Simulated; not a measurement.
# CaAl4O: what a guessed cell relaxes into, part 4 of 4

Aim: relax a trial structure of CaAl4O and see where it ends.

DFT PBE, scalar-relativistic, plane waves, PAW.

**7. A run with other settings**

Input file input.yaml:

```yaml
crystal:
  lattice:
    - [0.0, 5.6499293274, 5.6499293274]
    - [5.6499293274, 0.0, 5.6499293274]
    - [5.6499293274, 5.6499293274, 0.0]
  atoms:
    - { symbol: Ca, position: [0.25, 0.25, 0.25] }
    - { symbol: Ca, position: [0.0, 0.0, 0.0] }
    - { symbol: Al, position: [0.125, 0.125, 0.125] }
    - { symbol: Al, position: [0.125, 0.125, 0.625] }
    - { symbol: Al, position: [0.125, 0.625, 0.125] }
    - { symbol: Al, position: [0.625, 0.125, 0.125] }
    - { symbol: Al, position: [0.625, 0.625, 0.625] }
    - { symbol: Al, position: [0.625, 0.625, 0.125] }
    - { symbol: Al, position: [0.625, 0.125, 0.625] }
    - { symbol: Al, position: [0.125, 0.625, 0.625] }
    - { symbol: O, position: [0.5, 0.5, 0.5] }
    - { symbol: O, position: [0.75, 0.75, 0.75] }
basis:
  ecutwfc: 420
kpoints:
  mp_grid: { grid: [6, 6, 6] }
hamiltonian:
  xc: pbe
  pseudopotentials: { kind: nc }
scf:
  occupations: { method: gaussian, width: 0.1 }
  max_iter: 60
output:
  forces: true
  eigenvalues: true
  stress: true
magnetization:
  spin_polarized: true
  spin_orbit: true
```

Command:

```bash
dft run input.yaml --threads 1 --pin off --max-ram 2560MiB --backend cpu --events-out ev --progress --plain --runs-dir out
```

The program printed:

```text
Error: 2 input errors — fix all and re-run
  1. inconsistent input (magnetization.spin_orbit, magnetization.noncollinear): true requires noncollinear: true — spin–orbit coupling acts on 2-spinor wavefunctions; set both flags
  2. inconsistent input (magnetization.spin_orbit, hamiltonian.pseudopotentials.kind): true requires a fully-relativistic hamiltonian.pseudopotentials.kind (nc_fr or paw_fr), or kind: all_electron without datasets and paw, which then solves Dirac's equation on LAPW. paw_fr resolves this project's PAW files (source: dft) by j as it reads them
```

Run time: 0.08 s. Hardware: 1 thread of Intel Xeon at 2.50GHz (Skylake/Cascade Lake), shared host; peak memory 0.037 GiB.

**8. Diagnosis**

The run ended at the input check. It says: «2 input errors — fix all and re-run 1. inconsistent input (magnetization.spin_orbit, magnetization.noncollinear): true requires noncollinear: true — spin–orbit coupling acts on 2-spinor wavefunctions; set both flags»

In the input, magnetization.spin_orbit is true. Spin-orbit coupling needs two-component spinors and fully relativistic potentials, and the input doesn't provide both.

Fix: delete magnetization.spin_orbit (the default then holds).

**9. Results**

This closing draws on all 4 parts. Changes of volume or cell count from the first structure of part 1.

```
                                                              quantity                                                                         value
                                symmetry at the end (tolerance 0.05 Å)                                                   space group Fd-3m (No. 227)
                                                     conventional cell  a = 11.300 Å, b = 11.300 Å, c = 11.300 Å, α = 90.00°, β = 90.00°, γ = 90.00°
                                                                volume                                                                 30.06 Å³/atom
energy over the elements (uncorrected; H, N, O, F and Cl as molecules)                                                                 +1.31 eV/atom
                                                       gap on the mesh                                                                  none (metal)
```

In words: The space group Fd-3m (No. 227) is kept, and the volume per atom grows by 90.6 % from the first guess. With a positive formation energy it can't be a ground state. No finished test with a distortion of lower symmetry is shown, so the end may be a saddle point. Some metallic runs here have no spin polarisation while others do; where cell and settings agree, the difference is what magnetism gains. Other magnetic orders were not searched.
